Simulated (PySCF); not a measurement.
# Zr₂Se: singlet, from a bent start

Where does singlet Zr₂Se go from a bent start, is the end point a minimum, and what are its modes, charges and moments?

Method: PBE0, basis Se def2-SVP, Zr def2-SVP with ECP28, scalar-relativistic core potentials, no spin–orbit coupling, density fitting; program: PySCF 2.14.0.

## 1. The starting structure

3 atoms, charge 0, spin multiplicity 1.

Bond lengths: Se1–Zr2 2.700 Å, Se1–Zr3 2.700 Å. Angles: Zr2–Se1–Zr3 110.0°.

Coordinates in bohr (charge 0 multiplicity 1):
```
Se    0.0000    0.0000   -2.0261
Zr    4.1795    0.0000    0.9005
Zr   -4.1795    0.0000    0.9005
```

## 2. Bent start, singlet: relaxation

The steps below are one call of a driver around PySCF. For each, scf.py gives the equivalent set-up of the SCF; relaxations use the driver's own optimiser. Before each start the driver seeks the lowest SCF state from one or more starting densities and follows internal instabilities, so scf.py alone need not reach the same state.

The program finds C2v symmetry in the start, which this walk keeps. Threshold on the gradient: 0.0003 Eh/bohr, with a further test on the energy change.

The input, scf.py:

```python
from pyscf import gto, scf, dft
mol = gto.M(atom='''
Se     0.000000     0.000000    -1.072172
Zr     2.211700    -0.000000     0.476528
Zr    -2.211700     0.000000     0.476528''',
    basis={'Se': 'def2-SVP', 'Zr': 'def2-SVP'},
    ecp={'Zr': 'def2-SVP'},
    charge=0, spin=0)
mf = dft.RKS(mol, xc='PBE0')
mf.grids.atom_grid = (50, 194)
aux = {'Se': 'def2-universal-JKFIT', 'Zr': 'def2-universal-JKFIT'}
mf = mf.density_fit(auxbasis=aux)
mf.kernel()
```

The optimiser's trace:

| step | energy (Eh) | change (kJ/mol) | largest symmetric gradient (Eh/bohr) |
| --- | --- | --- | --- |
| 0 | -2494.814332 | 0.00 | 0.04227 |
| 1 | -2494.830422 | -42.25 | 0.03508 |
| 2 | -2494.852837 | -101.10 | 0.04264 |
| 3 | -2494.872355 | -152.34 | 0.04720 |
| 4 | -2494.888708 | -195.27 | 0.03544 |
| 5 | -2494.891308 | -202.10 | 0.01530 |
| 6 | -2494.892231 | -204.52 | 0.00711 |
| 7 | -2494.892433 | -205.06 | 0.00632 |
| 8 | -2494.892555 | -205.37 | 0.00027 |
| 9 | -2494.892555 | -205.37 | 0.00001 |

The walk ran for 19 s (4 threads, shared host).

End point (C2v, 9 steps, 205.4 kJ/mol gained): Se–Zr 2.499 Å (×2), Zr–Zr 2.906 Å; Se–Zr–Zr 54.4° (×2), Zr–Se–Zr 71.1°.

## 3. Vibrations and properties at this point

The point is checked on the finer grid, and tightened if its gradient asks for it. The Hessian and the dipole derivatives come from central differences of analytic gradients, with steps of 0.01 bohr.

Changes to scf.py since step 2:

```diff
@@ -3,3 +3,3 @@
-Se     0.000000     0.000000    -1.072172
-Zr     2.211700    -0.000000     0.476528
-Zr    -2.211700     0.000000     0.476528''',
+Se     0.000000    -0.000000    -1.407875
+Zr     1.453065    -0.000000     0.625747
+Zr    -1.453065     0.000000     0.625747''',
@@ -10 +10 @@
-mf.grids.atom_grid = (50, 194)
+mf.grids.atom_grid = (75, 302)
```

This SCF starts from the last density.

SCF at the final geometry:

```text
init E= -2494.89276329416
  HOMO = -0.147612757797109  LUMO = -0.114963888973708  gap/eV = 0.88842
cycle= 1 E= -2494.89276329405  delta_E= 1.1e-10  |g|= 2.82e-05  |ddm|= 9.99e-05
  HOMO = -0.147616750478115  LUMO = -0.114970059003127  gap/eV = 0.88836
cycle= 2 E= -2494.89276328958  delta_E= 4.46e-09  |g|= 0.000116  |ddm|= 0.000266
  HOMO = -0.147615091484058  LUMO = -0.114967530352856  gap/eV = 0.88839
cycle= 3 E= -2494.89276329405  delta_E= -4.47e-09  |g|= 4.29e-05  |ddm|= 0.000249
  HOMO = -0.14761404217858  LUMO = -0.114965932064999  gap/eV = 0.88840
cycle= 4 E= -2494.89276329487  delta_E= -8.19e-10  |g|= 6.81e-06  |ddm|= 8.44e-05
  HOMO = -0.147614066425856  LUMO = -0.114965943268294  gap/eV = 0.88840
cycle= 5 E= -2494.89276329412  delta_E= 7.48e-10  |g|= 2.55e-06  |ddm|= 0.000351
  HOMO = -0.147613956695768  LUMO = -0.114965747180084  gap/eV = 0.88840
cycle= 6 E= -2494.89276329409  delta_E= 3.5e-11  |g|= 9.45e-07  |ddm|= 6.16e-05
  HOMO = -0.147614041348037  LUMO = -0.114965936331699  gap/eV = 0.88840
Extra cycle  E= -2494.8927632941  delta_E= -1.41e-11  |g|= 7.74e-07  |ddm|= 1.16e-05
converged SCF energy = -2494.8927632941
```

The whole step took 20 s.

Geometry: C2v; Se–Zr 2.499 Å (×2), Zr–Zr 2.906 Å; Se–Zr–Zr 54.5° (×2), Zr–Se–Zr 71.1°.

Harmonic modes (main isotopes):

```json
{"symmetry": "a1", "ω (cm⁻¹)": "176", "IR (km/mol)": "0.1"}
{"symmetry": "b2", "ω (cm⁻¹)": "221", "IR (km/mol)": "0.0"}
{"symmetry": "a1", "ω (cm⁻¹)": "316", "IR (km/mol)": "4.1"}
```

No imaginary mode, so this is a minimum.

Properties at this point:

```
Dipole moment                                                   : 2.05 D
Highest occupied level                                          : -4.02 eV
Lowest empty level                                              : -3.13 eV
Rotational constants                                            : 0.07368, 0.0444, 0.02771 cm⁻¹
Zero-point energy                                               : 4.3 kJ/mol
Principal polarisabilities                                      : 209.6, 218.4, 573.3 bohr³
Atomisation energy without zero-point energy                    : 637 kJ/mol
Principal traceless quadrupole moments about the centre of mass : -8.81, -2.10, 10.91 D Å
Entropy at 298.15 K and 1 bar                                   : 318.5 J/(mol K)
Heat capacity Cp at 298.15 K                                    : 55.5 J/(mol K)
Enthalpy at 298.15 K above 0 K                                  : 13.93 kJ/mol
Rotational symmetry number                                      : 2
```

Populations by atom (charges in e):

| atom | Mulliken | Löwdin | polar tensor | Mayer order to Se1 |
| --- | --- | --- | --- | --- |
| Se1 | -0.28 | 0.32 | -0.20 | – |
| Zr2,3 | 0.14 | -0.16 | 0.10 | 1.26 |

Mulliken populations on Se1: s 7.89, p 16.33, d 10.06.

## 4. Stability of the closed shell

At the lowest minimum the closed shell is tested against spin polarisation, on the (50, 194) grid. It is unstable: an open-shell solution lies lower. That solution was not followed to a minimum here.

## 5. Summary of results

| quantity | value |
| --- | --- |
| minimum | singlet, C2v (closed shell, unstable towards spin polarisation) |
| geometry | Se–Zr 2.499 Å (×2), Zr–Zr 2.906 Å; Se–Zr–Zr 54.5° (×2), Zr–Se–Zr 71.1° |
| wavenumbers (cm⁻¹) | 176 (a1), 221 (b2), 316 (a1) |
| dipole moment | 2.05 D |
| highest occupied, lowest empty level | -4.02, -3.13 eV |
| polar-tensor charge of Se1 | -0.20 e |
| zero-point energy | 4.3 kJ/mol |

**Reading.** The molecule stays C2v, as typed, and the end point is a minimum. The strongest infrared band lies at 316 cm⁻¹ (a1). Only this shape and spin were tried, so other structures or states may lie lower. The small gap makes a closed-shell description doubtful. The closed shell proved unstable towards spin polarisation, so a lower open-shell solution exists.

The search up to here took 48 s.
